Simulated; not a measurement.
# YSi2Au2: a trial structure relaxed

Aim: relax YSi2Au2 from this start, Y2AlSi2 type (Immm, No. 71), and see where it ends.

Method: DFT PBE, scalar-relativistic, plane waves, PAW.

## 1. Starting point

The structure is orthorhombic, space group Immm (No. 71). The conventional cell has a = 3.946 Å, b = 5.600 Å, c = 8.440 Å, α = 90.00°, β = 90.00°, γ = 90.00°. Around Y (site symmetry mmm) lie 4 Au at 2.55 Å and 8 Si at 3.13 to 3.32 Å. Around Si (site symmetry mm2) lie 6 Au at 2.91 to 2.93 Å and 4 Y at 3.13 to 3.32 Å. Au (site symmetry m2m) has 1 Au at 2.35 Å and 2 Y at 2.55 Å and 6 Si at 2.91 to 2.93 Å as nearest neighbours.

Coordinates:

```
CELL_PARAMETERS angstrom
-1.97284 2.79997 4.21993
1.97284 -2.79997 4.21993
1.97284 2.79997 -4.21993
ATOMIC_POSITIONS crystal
Y 0.00000 0.00000 0.00000
Si 0.28855 0.78855 0.50000
Si 0.71145 0.21145 0.50000
Au 0.71020 0.50000 0.21020
Au 0.28980 0.50000 0.78980
```

## 2. Quick check of gap, pressure and forces

Input file input.yaml:

```yaml
crystal:
  lattice:
    - [-1.9728385025, 2.7999693117, 4.2199259129]
    - [1.9728385025, -2.7999693117, 4.2199259129]
    - [1.9728385025, 2.7999693117, -4.2199259129]
  atoms:
    - { symbol: "Y", position: [0.0, 0.0, 0.0] }
    - { symbol: Si, position: [0.28855, 0.78855, 0.5] }
    - { symbol: Si, position: [0.71145, 0.21145, 0.5] }
    - { symbol: Au, position: [0.7102, 0.5, 0.2102] }
    - { symbol: Au, position: [0.2898, 0.5, 0.7898] }
basis:
  ecutwfc: 420
kpoints:
  mp_grid: { grid: [6, 6, 6] }
hamiltonian:
  xc: pbe
scf:
  occupations: { method: gaussian, width: 0.1 }
  lower_state_search: "off"
output:
  forces: true
  stress: true
  eigenvalues: true
```

Command:

```
$ dft run input.yaml --threads 1 --pin off --max-ram 2560MiB --backend cpu --events-out ev --progress --plain --runs-dir out
```

Output (excerpt; [...] marks lines left out):

```text
[...]
SCF converged after 6 iterations
Free energy (F): -31415.974724 eV
[...]
E sigma→0 (E₀):  -31415.965536 eV
Entropy (-TS):   -0.018375 eV (-3.675 meV/atom)
Fermi energy:    14.492652 eV
[...]
--- Forces (eV/Å), atoms counted from 1 ---
  atom   1  Y     -0.00000000     0.00000000     0.00000000
  atom   2  Si     0.00000000     0.00000000     0.29859041
  atom   3  Si    -0.00000000     0.00000000    -0.29859041
  atom   4  Au    -0.00000000     1.69207312     0.00000000
  atom   5  Au     0.00000000    -1.69207312    -0.00000000
[...]
--- Stress (GPa, compression-positive) ---
       30.815980       0.000000       0.000000
        0.000000      43.710636      -0.000000
        0.000000      -0.000000      -2.560166
  P = ⅓ Tr σ = 23.9888 GPa (239.888 kbar)
--- Band table (eV; the first three rows and the last of 46) ---
[...]
```

It took 5.8 s on 1 thread of Arm Neoverse V2, shared host; peak memory 0.43 GiB.

Read-out: pressure 24.0 GPa, largest force 1.69 eV/Å, gap on this mesh none (metal). Stress or forces are large, so a loose relaxation on a coarse mesh comes first.

## 3. A loose first relaxation

input.yaml, as its differences from that of step 2:

```diff
@@ -24 +24,6 @@
   eigenvalues: true
+relax:
+  adjacent_minimum: "off"
+  f_tol: 0.04
+  max_steps: 70
+  cell: { stress_tol: 0.4 }
```

Command:

```
$ dft run input.yaml --threads 1 --pin off --max-ram 2560MiB --backend cpu --events-out ev --progress --plain --runs-dir out
```

Output:

```text
Warning: RAYON_NUM_THREADS=1 ignored (pool sized by the plan → 1); use --threads N
Engine: dft, aarch64-unknown-linux-gnu
Pseudopotentials: kind: paw
Pseudopotential: Y, paw, valence charge 11, recommended cutoff 420 eV (normal), Y.paw
Pseudopotential: Si, paw, valence charge 4, recommended cutoff 420 eV (normal), Si.paw
Pseudopotential: Au, paw, valence charge 19, recommended cutoff 420 eV (normal), Au.paw
Functional definition: PBE
  parameter kappa = 0.804
  parameter beta = 0.06672455060314922
  exchange = pbe_x(kappa = kappa, mu = beta*pi^2/3)
  correlation = pbe_c(beta = beta)
Crystal: 5 atoms, lattice volume = 93.242 Å³
Basis set: ecut = 420 eV, 1821 PW (Γ), exchange–correlation on 80×80×80 points (8 copies of the dense FFT grid, shifted against one another)
Bands: 35, of which v1, the nominal top of the filled ones, is band 29 counted from 1 (28 counted from 0)
Symmetry: 8 space group operations
Space group: Immm (ITA 71), of the structure as read, at distance tolerance 4.5e-5 Å
k-points: 46 of 216
Non-local potential: Y, projectors of the file, l = 0: 3, l = 1: 2, l = 2: 2, l = 3: 1
Non-local potential: Si, projectors of the file, l = 0: 2, l = 1: 2, l = 2: 2
Non-local potential: Au, projectors of the file, l = 0: 3, l = 1: 2, l = 2: 2, l = 3: 1
PAW form: soft (Blöchl's): semilocal exchange-correlation on the pseudo side does not see the compensation charge
PAW one-centre angular grid: Y, 590 points (default); XC on 64 Gauss nodes
PAW one-centre angular grid: Si, 110 points (default); XC on 64 Gauss nodes
PAW one-centre angular grid: Au, 590 points (default); XC on 64 Gauss nodes
Initial density: superposition of atomic densities (neutral atoms: chi_scale 0, normalization atom), corrected by the library's trained network
Initial wavefunctions: pseudopotential atomic-orbital guess
Functional: x = pbe(κ = 0.804, μ = 0.2195149727645171), c = pbe(β = 0.06672455060314922)
SCF iter   1: F=—  HF=-31415.979687 eV  |F-HF|=—  |Δ(HF+E_count)|=         —  Δρ=4.16e-3  dr2=3.12e-2  ethr=1.77e-3  ⟨swp⟩=5.5  Hψ=6184  notcnv=0
preconditioner: auto → Kerker (q_TF=auto, 2.513 Å⁻¹)  [metal: Δε(μ)=0.011 eV  Ē_g=10.126 eV  σ=0.100 eV  W_gap=0.06  n_scr=28 (ndim 8)  ℏωp=24.0 eV  f_vac=0.000  D(μ)=3.78/eV (n_scr^D=32)]
SCF iter   2: F=—  HF=-31415.976340 eV  |F-HF|=—  |Δ(HF+E_count)|=   3.35e-3  Δρ=2.16e-3  dr2=8.22e-3  ethr=5.48e-5  ⟨swp⟩=1.7  Hψ=2266  notcnv=0
SCF iter   3: F=—  HF=-31415.974766 eV  |F-HF|=—  |Δ(HF+E_count)|=   1.57e-3  Δρ=3.84e-4  dr2=2.04e-4  ethr=1.44e-5  ⟨swp⟩=2.0  Hψ=2214  notcnv=0
SCF iter   4: F=—  HF=-31415.974719 eV  |F-HF|=—  |Δ(HF+E_count)|=   4.70e-5  Δρ=1.11e-4  dr2=1.04e-5  ethr=3.58e-7  ⟨swp⟩=2.0  Hψ=2303  notcnv=0
SCF iter   5: F=—  HF=-31415.974723 eV  |F-HF|=—  |Δ(HF+E_count)|=   4.47e-6  Δρ=2.70e-5  dr2=5.84e-7  ethr=1.82e-8  ⟨swp⟩=2.0  Hψ=2311  notcnv=0
SCF iter   6: F=-31415.974724 eV  HF=-31415.974724 eV  |F-HF|=3.09e-8  |Δ(HF+E_count)|=   4.57e-8  Δρ=7.10e-6  dr2=6.32e-8  ethr=1.75e-10  ⟨swp⟩=8.9  Hψ=6818  notcnv=0
SCF 1 converged in 6 iterations: F = -31415.974724 eV  dr2 = 6.32e-8
relax step   1: F+E_penalty+E_count = -31415.97472351 eV  Δ(F+E_penalty+E_count) = +0.000e0 eV  max|allowed force component| = 1.692e0 eV/Å  Δτ_max = 0.0000 Å  P = +23.989 GPa  Ω = 93.242 Å³  (6 SCF iters, dr2 threshold 1.00e-7 eV, accepted)
Crystal: 5 atoms, lattice volume = 101.007 Å³
Basis set: ecut = 420 eV, 1965 PW (Γ), exchange–correlation on 80×80×80 points (8 copies of the dense FFT grid, shifted against one another)
Initial density: handed on by an earlier stage of this run
Initial wavefunctions: those handed on with the density
iter 1 solved again at ethr=9.62e-4 eV; its pass at ethr=3.10e-3 eV (dr2=5.48e-1 eV) is discarded
SCF iter   1: F=—  HF=-31417.604663 eV  |F-HF|=—  |Δ(HF+E_count)|=         —  Δρ=1.35e-2  dr2=5.52e-1  ethr=9.62e-4  ⟨swp⟩=1.0  Hψ=9137  notcnv=0
preconditioner: auto → Kerker (q_TF=auto, 2.480 Å⁻¹)  [metal: Δε(μ)=0.007 eV  Ē_g=9.877 eV  σ=0.100 eV  W_gap=0.04  n_scr=24 (ndim 8)  ℏωp=23.1 eV  f_vac=0.000  D(μ)=3.27/eV (n_scr^D=24)]
SCF iter   2: F=—  HF=-31417.505034 eV  |F-HF|=—  |Δ(HF+E_count)|=   9.96e-2  Δρ=6.31e-3  dr2=1.29e-1  ethr=9.62e-4  ⟨swp⟩=2.3  Hψ=2135  notcnv=0
SCF iter   3: F=—  HF=-31417.476015 eV  |F-HF|=—  |Δ(HF+E_count)|=   2.90e-2  Δρ=1.83e-3  dr2=8.34e-3  ethr=2.26e-4  ⟨swp⟩=2.2  Hψ=2523  notcnv=0
SCF iter   4: F=—  HF=-31417.474091 eV  |F-HF|=—  |Δ(HF+E_count)|=   1.92e-3  Δρ=5.88e-4  dr2=4.28e-4  ethr=1.46e-5  ⟨swp⟩=2.2  Hψ=2407  notcnv=0
SCF iter   5: F=—  HF=-31417.474036 eV  |F-HF|=—  |Δ(HF+E_count)|=   5.47e-5  Δρ=1.67e-4  dr2=3.43e-5  ethr=7.50e-7  ⟨swp⟩=2.1  Hψ=2303  notcnv=0  defer=2
SCF iter   6: F=—  HF=-31417.474037 eV  |F-HF|=—  |Δ(HF+E_count)|=   3.83e-7  Δρ=4.27e-5  dr2=2.70e-6  ethr=6.02e-8  ⟨swp⟩=2.0  Hψ=2282  notcnv=0  defer=2
SCF iter   7: F=-31417.474036 eV  HF=-31417.474036 eV  |F-HF|=8.10e-9  |Δ(HF+E_count)|=   2.38e-7  Δρ=7.54e-6  dr2=6.37e-8  ethr=8.77e-10  ⟨swp⟩=9.2  Hψ=6772  notcnv=0
SCF 2 converged in 7 iterations: F = -31417.474036 eV  dr2 = 6.37e-8
relax step   2: F+E_penalty+E_count = -31417.47403631 eV  Δ(F+E_penalty+E_count) = -1.499e0 eV  max|allowed force component| = 3.527e-1 eV/Å  Δτ_max = 0.0228 Å  P = +9.006 GPa  Ω = 101.007 Å³  energy of the carried Pulay correction = -1.869e-3 eV  (7 SCF iters, dr2 threshold 5.00e-7 eV, accepted)
Crystal: 5 atoms, lattice volume = 103.684 Å³
Basis set: ecut = 420 eV, 2025 PW (Γ), exchange–correlation on 80×80×80 points (8 copies of the dense FFT grid, shifted against one another)
iter 1 solved again at ethr=1.45e-4 eV; its pass at ethr=3.10e-3 eV (dr2=8.28e-2 eV) is discarded
SCF iter   1: F=—  HF=-31418.506043 eV  |F-HF|=—  |Δ(HF+E_count)|=         —  Δρ=6.86e-3  dr2=8.37e-2  ethr=1.45e-4  ⟨swp⟩=1.0  Hψ=8760  notcnv=0
preconditioner: auto → Kerker (q_TF=auto, 2.469 Å⁻¹)  [metal: Δε(μ)=0.029 eV  Ē_g=6.825 eV  σ=0.100 eV  W_gap=0.16  n_scr=24 (ndim 8)  ℏωp=20.9 eV  f_vac=0.000  D(μ)=2.72/eV (n_scr^D=16)]
SCF iter   2: F=—  HF=-31418.492152 eV  |F-HF|=—  |Δ(HF+E_count)|=   1.39e-2  Δρ=3.75e-3  dr2=2.38e-2  ethr=1.45e-4  ⟨swp⟩=1.3  Hψ=1626  notcnv=0
SCF iter   3: F=—  HF=-31418.487380 eV  |F-HF|=—  |Δ(HF+E_count)|=   4.77e-3  Δρ=9.29e-4  dr2=1.53e-3  ethr=4.17e-5  ⟨swp⟩=2.6  Hψ=2327  notcnv=0
SCF iter   4: F=—  HF=-31418.487163 eV  |F-HF|=—  |Δ(HF+E_count)|=   2.17e-4  Δρ=2.85e-4  dr2=8.55e-5  ethr=2.69e-6  ⟨swp⟩=2.4  Hψ=2345  notcnv=0
SCF iter   5: F=—  HF=-31418.487146 eV  |F-HF|=—  |Δ(HF+E_count)|=   1.78e-5  Δρ=7.76e-5  dr2=8.41e-6  ethr=1.50e-7  ⟨swp⟩=2.2  Hψ=2368  notcnv=0
SCF iter   6: F=—  HF=-31418.487146 eV  |F-HF|=—  |Δ(HF+E_count)|=   1.64e-8  Δρ=2.71e-5  dr2=9.69e-7  ethr=1.47e-8  ⟨swp⟩=2.0  Hψ=2305  notcnv=0
SCF iter   7: F=-31418.487145 eV  HF=-31418.487145 eV  |F-HF|=3.63e-9  |Δ(HF+E_count)|=   1.27e-7  Δρ=3.81e-6  dr2=1.77e-8  ethr=8.77e-10  ⟨swp⟩=5.6  Hψ=6184  notcnv=0
SCF 3 converged in 7 iterations: F = -31418.487145 eV  dr2 = 1.77e-8
relax step   3: F+E_penalty+E_count = -31418.48714540 eV  Δ(F+E_penalty+E_count) = -1.013e0 eV  max|allowed force component| = 3.504e-1 eV/Å  Δτ_max = 0.0378 Å  P = +1.849 GPa  Ω = 103.684 Å³  energy of the carried Pulay correction = -2.479e-3 eV  (7 SCF iters, dr2 threshold 5.00e-7 eV, accepted)
[... from here on, the SCF cycles and remarks between the steps are left out ...]
relax step   4: F+E_penalty+E_count = -31419.11991174 eV  Δ(F+E_penalty+E_count) = -6.328e-1 eV  max|allowed force component| = 2.729e-1 eV/Å  Δτ_max = 0.0374 Å  P = -0.433 GPa  Ω = 102.526 Å³  energy of the carried Pulay correction = -2.217e-3 eV  (6 SCF iters, dr2 threshold 5.00e-7 eV, accepted)
relax step   5: F+E_penalty+E_count = -31419.62749463 eV  Δ(F+E_penalty+E_count) = -5.076e-1 eV  max|allowed force component| = 2.154e-1 eV/Å  Δτ_max = 0.0253 Å  P = -0.826 GPa  Ω = 99.763 Å³  energy of the carried Pulay correction = -1.579e-3 eV  (6 SCF iters, dr2 threshold 5.00e-7 eV, accepted)
relax step   6: F+E_penalty+E_count = -31420.02369186 eV  Δ(F+E_penalty+E_count) = -3.962e-1 eV  max|allowed force component| = 1.258e-1 eV/Å  Δτ_max = 0.0211 Å  P = +0.162 GPa  Ω = 96.316 Å³  energy of the carried Pulay correction = -7.582e-4 eV  (6 SCF iters, dr2 threshold 5.00e-7 eV, accepted)
relax step   7: F+E_penalty+E_count = -31420.20332428 eV  Δ(F+E_penalty+E_count) = -1.796e-1 eV  max|allowed force component| = 2.290e-1 eV/Å  Δτ_max = 0.0319 Å  P = +2.441 GPa  Ω = 93.032 Å³  energy of the carried Pulay correction = +5.247e-5 eV  (6 SCF iters, dr2 threshold 5.00e-7 eV, accepted)
relax step   8: F+E_penalty+E_count = -31420.24552923 eV  Δ(F+E_penalty+E_count) = -4.220e-2 eV  max|allowed force component| = 1.972e-1 eV/Å  Δτ_max = 0.0259 Å  P = -1.865 GPa  Ω = 95.964 Å³  energy of the carried Pulay correction = -6.725e-4 eV  (6 SCF iters, dr2 threshold 5.00e-7 eV, accepted)
relax step   9: F+E_penalty+E_count = -31420.27324840 eV  Δ(F+E_penalty+E_count) = -2.772e-2 eV  max|allowed force component| = 1.915e-1 eV/Å  Δτ_max = 0.0236 Å  P = -0.219 GPa  Ω = 94.512 Å³  energy of the carried Pulay correction = -3.163e-4 eV  (6 SCF iters, dr2 threshold 5.00e-7 eV, accepted)
relax step  10: F+E_penalty+E_count = -31420.28634755 eV  Δ(F+E_penalty+E_count) = -1.310e-2 eV  max|allowed force component| = 1.496e-2 eV/Å  Δτ_max = 0.0121 Å  P = +0.145 GPa  Ω = 94.254 Å³  energy of the carried Pulay correction = -2.523e-4 eV  (5 SCF iters, dr2 threshold 5.00e-7 eV, accepted)
relax step  11: F+E_penalty+E_count = -31420.28773199 eV  Δ(F+E_penalty+E_count) = -1.384e-3 eV  max|allowed force component| = 9.265e-3 eV/Å  Δτ_max = 0.0037 Å  P = +0.076 GPa  Ω = 94.284 Å³  energy of the carried Pulay correction = -2.599e-4 eV  (5 SCF iters, dr2 threshold 5.00e-7 eV, accepted)
relax step  12: F+E_penalty+E_count = -31420.35278140 eV  Δ(F+E_penalty+E_count) = -6.505e-2 eV  max|allowed force component| = 8.602e-3 eV/Å  Δτ_max = 0.0000 Å  P = +1.234 GPa  Ω = 94.284 Å³  stress off target by 1.91e0 GPa  SCF on the basis re-selected at this cell (its energy is not comparable with the rows above)  (6 SCF iters)
relax step  13: F+E_penalty+E_count = -31420.39295143 eV  Δ(F+E_penalty+E_count) = -4.017e-2 eV  max|allowed force component| = 6.068e-2 eV/Å  Δτ_max = 0.0109 Å  P = +0.593 GPa  Ω = 94.959 Å³  energy of the carried Pulay correction = -1.351e-4 eV  (6 SCF iters, dr2 threshold 5.00e-7 eV, accepted)
relax step  14: F+E_penalty+E_count = -31420.44331577 eV  Δ(F+E_penalty+E_count) = -5.036e-2 eV  max|allowed force component| = 2.254e-1 eV/Å  Δτ_max = 0.0206 Å  P = +1.337 GPa  Ω = 94.812 Å³  energy of the carried Pulay correction = -8.747e-5 eV  (6 SCF iters, dr2 threshold 5.00e-7 eV, accepted)
relax step  15: F+E_penalty+E_count = -31420.46777261 eV  Δ(F+E_penalty+E_count) = -2.446e-2 eV  max|allowed force component| = 9.844e-2 eV/Å  Δτ_max = 0.0135 Å  P = +0.496 GPa  Ω = 96.008 Å³  energy of the carried Pulay correction = -3.360e-4 eV  (6 SCF iters, dr2 threshold 5.00e-7 eV, accepted)
relax step  16: F+E_penalty+E_count = -31420.46983307 eV  Δ(F+E_penalty+E_count) = -2.060e-3 eV  max|allowed force component| = 7.668e-2 eV/Å  Δτ_max = 0.0119 Å  P = -0.120 GPa  Ω = 96.671 Å³  energy of the carried Pulay correction = -4.906e-4 eV  (5 SCF iters, dr2 threshold 5.00e-7 eV, accepted)
relax step  17: F+E_penalty+E_count = -31420.47049310 eV  Δ(F+E_penalty+E_count) = -6.600e-4 eV  max|allowed force component| = 5.840e-3 eV/Å  Δτ_max = 0.0057 Å  P = -0.008 GPa  Ω = 96.602 Å³  energy of the carried Pulay correction = -4.723e-4 eV  (5 SCF iters, dr2 threshold 3.67e-7 eV, accepted)
iter 1 solved again at ethr=4.18e-7 eV; its pass at ethr=3.10e-3 eV (dr2=2.38e-4 eV) is discarded
SCF iter   1: F=—  HF=-31420.468678 eV  |F-HF|=—  |Δ(HF+E_count)|=         —  Δρ=1.06e-3  dr2=2.91e-5  ethr=4.18e-7  ⟨swp⟩=3.0  Hψ=10029  notcnv=0
preconditioner: auto → Kerker (q_TF=auto, 2.499 Å⁻¹)  [metal: Δε(μ)=0.002 eV  Ē_g=9.905 eV  σ=0.100 eV  W_gap=0.01  n_scr=18 (ndim 8)  ℏωp=23.6 eV  f_vac=0.000  D(μ)=3.19/eV (n_scr^D=18)]
SCF iter   2: F=—  HF=-31420.471946 eV  |F-HF|=—  |Δ(HF+E_count)|=   3.27e-3  Δρ=5.40e-4  dr2=7.30e-6  ethr=5.10e-8  ⟨swp⟩=2.1  Hψ=2294  notcnv=0
SCF iter   3: F=—  HF=-31420.473080 eV  |F-HF|=—  |Δ(HF+E_count)|=   1.13e-3  Δρ=2.41e-5  dr2=1.30e-7  ethr=1.28e-8  ⟨swp⟩=2.0  Hψ=2364  notcnv=0
SCF iter   4: F=—  HF=-31420.473073 eV  |F-HF|=—  |Δ(HF+E_count)|=   6.62e-6  Δρ=3.29e-6  dr2=8.01e-9  ethr=2.29e-10  ⟨swp⟩=2.3  Hψ=2966  notcnv=0
SCF iter   5: F=-31420.473073 eV  HF=-31420.473073 eV  |F-HF|=5.97e-10  |Δ(HF+E_count)|=   8.88e-9  Δρ=1.05e-6  dr2=1.91e-9  ethr=5.61e-12  ⟨swp⟩=4.7  Hψ=5567  notcnv=0
SCF 18 converged in 5 iterations: F = -31420.473073 eV  dr2 = 1.91e-9
relax step  18: F+E_penalty+E_count = -31420.47307309 eV  Δ(F+E_penalty+E_count) = -2.580e-3 eV  max|allowed force component| = 5.628e-3 eV/Å  Δτ_max = 0.0000 Å  P = +0.038 GPa  Ω = 96.602 Å³  stress off target by 1.71e-1 GPa  SCF on the basis re-selected at this cell (its energy is not comparable with the rows above)  (5 SCF iters)
basis re-selected at this cell: Δ(F+E_penalty+E_count) = -2.580e-3 eV, ΔP = +0.046 GPa vs the last step (what re-selecting the basis moved, of the pressure what is left beyond the Pulay correction that the steps carried, after the strain that the cell walked since its last selection, with what the two solves' SCF thresholds leave and, on support functions, any second-order correction that the steps lacked; it is no measure of the basis error at this ecutwfc). This SCF's stress stands 1.71e-1 GPa from its target on what of the cell is left free (relax.cell.stress_tol is 4.00e-1 GPa) and its largest allowed force component is 5.63e-3 eV/Å (relax.f_tol is 4.00e-2 eV/Å): within both
SCF converged after 5 iterations
Free energy (F): -31420.473073 eV
Harris-Foulkes:  -31420.473073 eV  (|F-HF|=5.97e-10)
Internal energy: -31420.457142 eV  (E = F + TS)
E sigma→0 (E₀):  -31420.465108 eV
Entropy (-TS):   -0.015931 eV (-3.186 meV/atom)
Fermi energy:    13.931688 eV
--- Per-component energies (eV) ---
  E_band       = -712.381547
  E_kinetic    = 1594.140061
  E_local      = -5719.464284  (includes V_loc(G=0)·N_el)
  E_nonlocal   = 243.761906
  E_hartree    = 2396.595657
  E_xc         = -742.182697
  E_vxc        = -846.317318  (∫ρ·V_xc dr)
  E_paw        = -23261.095332  (= ΣΔE_a)
  E_vpaw       = -777.697181  (= ΣTr[D̂ρ^β])
  E_aug_tail   = 0.002746  (compensation charges beyond the density's cutoff)
  E_ewald      = -5932.215199
  E_smearing   = -0.015931  (= −TS)
  E_closure    = 0.000000  (closes the sum)
  Σ components = -31420.473073   (vs F -31420.473073, Δ=0.00e0)
--- Forces (eV/Å), atoms counted from 1 ---
  atom   1  Y      0.00000000     0.00000000     0.00000000
  atom   2  Si     0.00000000     0.00000000     0.00562845
  atom   3  Si     0.00000000     0.00000000    -0.00562845
  atom   4  Au     0.00000000    -0.00206367     0.00000000
  atom   5  Au     0.00000000     0.00206367     0.00000000
  max |Σ_I F_I| component: 1.73e-18 eV/Å
--- Stress (GPa, compression-positive) ---
        0.170768       0.000000       0.000000
        0.000000      -0.053406       0.000000
        0.000000       0.000000      -0.002632
  P = ⅓ Tr σ = 0.0382 GPa (0.382 kbar)
--- Band table (eV; the first three rows and the last of 46) ---
  k-point 0: bands = ["-92.4239", "-92.4198", "-43.9546", "-43.8566", "-43.8537", "-43.8468", "-43.7775", "-43.7703", "-29.2812", "-9.3136", "-9.3068", "-9.2373", "2.7202", "6.2677", "7.2295", "7.7705", "7.9185", "8.3858", "8.6890", "8.8546", "9.4830", "9.7213", "10.0441", "10.2877", "11.5785", "11.7996", "11.9280", "12.6085", "13.4974", "13.8283", "14.1952", "14.5030", "15.7194", "17.1215", "17.1846"]
  k-point 1: bands = ["-92.4239", "-92.4198", "-43.9540", "-43.8573", "-43.8539", "-43.8466", "-43.7777", "-43.7701", "-29.2811", "-9.3163", "-9.3100", "-9.2381", "2.9530", "6.2635", "7.2597", "7.7616", "8.0601", "8.3024", "8.6708", "8.7968", "9.4189", "9.6225", "9.6825", "10.2411", "10.5028", "11.3972", "12.2743", "12.5383", "13.9723", "14.2489", "14.3448", "15.9116", "16.0475", "16.6606", "16.8152"]
  k-point 2: bands = ["-92.4238", "-92.4199", "-43.9526", "-43.8587", "-43.8543", "-43.8463", "-43.7779", "-43.7699", "-29.2807", "-9.3258", "-9.3119", "-9.2398", "3.5225", "6.2748", "7.1294", "7.8488", "8.1709", "8.3411", "8.5519", "8.5893", "9.0672", "9.2451", "9.3528", "9.4910", "10.1503", "11.3648", "12.0829", "12.7102", "14.2873", "14.8158", "15.1430", "15.9535", "16.1538", "17.3394", "18.0449"]
  k-point 45: bands = ["-92.4238", "-92.4199", "-43.9549", "-43.8564", "-43.8557", "-43.8449", "-43.7790", "-43.7688", "-29.2803", "-9.3291", "-9.3131", "-9.2470", "4.1403", "6.3898", "6.5347", "7.4878", "8.3957", "8.7920", "8.8040", "8.8798", "9.0454", "9.3149", "9.4208", "9.5133", "9.6148", "10.3432", "10.7792", "12.2581", "13.3085", "14.7287", "15.7842", "16.5333", "17.9687", "17.9852", "18.4603"]
--- Relaxed structure (16 steps of the walk, 16 accepted, 2 SCFs on fresh bases) ---
  F+E_penalty+E_count = -31420.47307309 eV   max|allowed force component| = 5.628e-3 eV/Å   (the final SCF, on the basis selected at the relaxed cell)
  cell:  # Å, volume = 96.6021 Å³
    - [-2.5839902549866527, 3.213504634365381, 2.908416185608045]
    - [2.5839902549866527, -3.213504634365381, 2.908416185608045]
    - [2.5839902549866527, 3.213504634365381, -2.908416185608045]
  atoms:
    - { symbol: Y, position: [-1.4417091503468289e-19, -8.221582614395541e-20, -6.195508889072617e-20] }
    - { symbol: Si, position: [0.30250057336190866, 0.8025005733619087, 0.49999999999999994] }
    - { symbol: Si, position: [0.6974994266380912, 0.19749942663809114, 0.49999999999999994] }
    - { symbol: Au, position: [0.7146201348294597, 0.5, 0.2146201348294597] }
    - { symbol: Au, position: [0.2853798651705403, 0.5, 0.7853798651705403] }
```

Wall time 2.1 min (1 thread of Arm Neoverse V2, shared host); peak memory 0.46 GiB.

Step by step:

| step | E - E(step 1) (eV/cell) | largest force component (eV/Å) | pressure (GPa) | volume (Å³) |
| --- | --- | --- | --- | --- |
| 1 | 0.0000 | 1.6921 | 23.99 | 93.24 |
| 2 | -1.4993 | 0.3527 | 9.01 | 101.01 |
| 3 | -2.5124 | 0.3504 | 1.85 | 103.68 |
| 4 | -3.1452 | 0.2729 | -0.43 | 102.53 |
| 5 | -3.6528 | 0.2154 | -0.83 | 99.76 |
| 6 | -4.0490 | 0.1258 | 0.16 | 96.32 |
| 7 | -4.2286 | 0.2290 | 2.44 | 93.03 |
| 8 | -4.2708 | 0.1972 | -1.87 | 95.96 |
| 9 | -4.2985 | 0.1915 | -0.22 | 94.51 |
| 10 | -4.3116 | 0.0150 | 0.14 | 94.25 |
| 11 | -4.3130 | 0.0093 | 0.08 | 94.28 |
| 12 | -4.3781 | 0.0086 | 1.23 | 94.28 |
| 13 | -4.4182 | 0.0607 | 0.59 | 94.96 |
| 14 | -4.4686 | 0.2254 | 1.34 | 94.81 |
| 15 | -4.4930 | 0.0984 | 0.50 | 96.01 |
| 16 | -4.4951 | 0.0767 | -0.12 | 96.67 |
| 17 | -4.4958 | 0.0058 | -0.01 | 96.60 |
| 18 | -4.4983 | 0.0056 | 0.04 | 96.60 |

Step 1 is the start. Steps 12, 18 each repeat the geometry before them on a plane-wave basis chosen anew, so the energy can jump there without any move.

Lengths and angles in the start's conventional setting:

|  | before | after | change |
| --- | --- | --- | --- |
| a (Å) | 3.946 | 5.168 | +31.0 % |
| b (Å) | 5.600 | 6.427 | +14.8 % |
| c (Å) | 8.440 | 5.817 | -31.1 % |
| volume (Å³/atom) | 18.65 | 19.32 | +3.6 % |
| shortest distance (Å) | 2.354 | 2.298 | -2.4 % |
| space group (0.01 Å) | Immm | Immm | same |

The run keeps the 8 symmetry operations of the start, so it could not have lowered the symmetry.

[end of part 1 of 2]
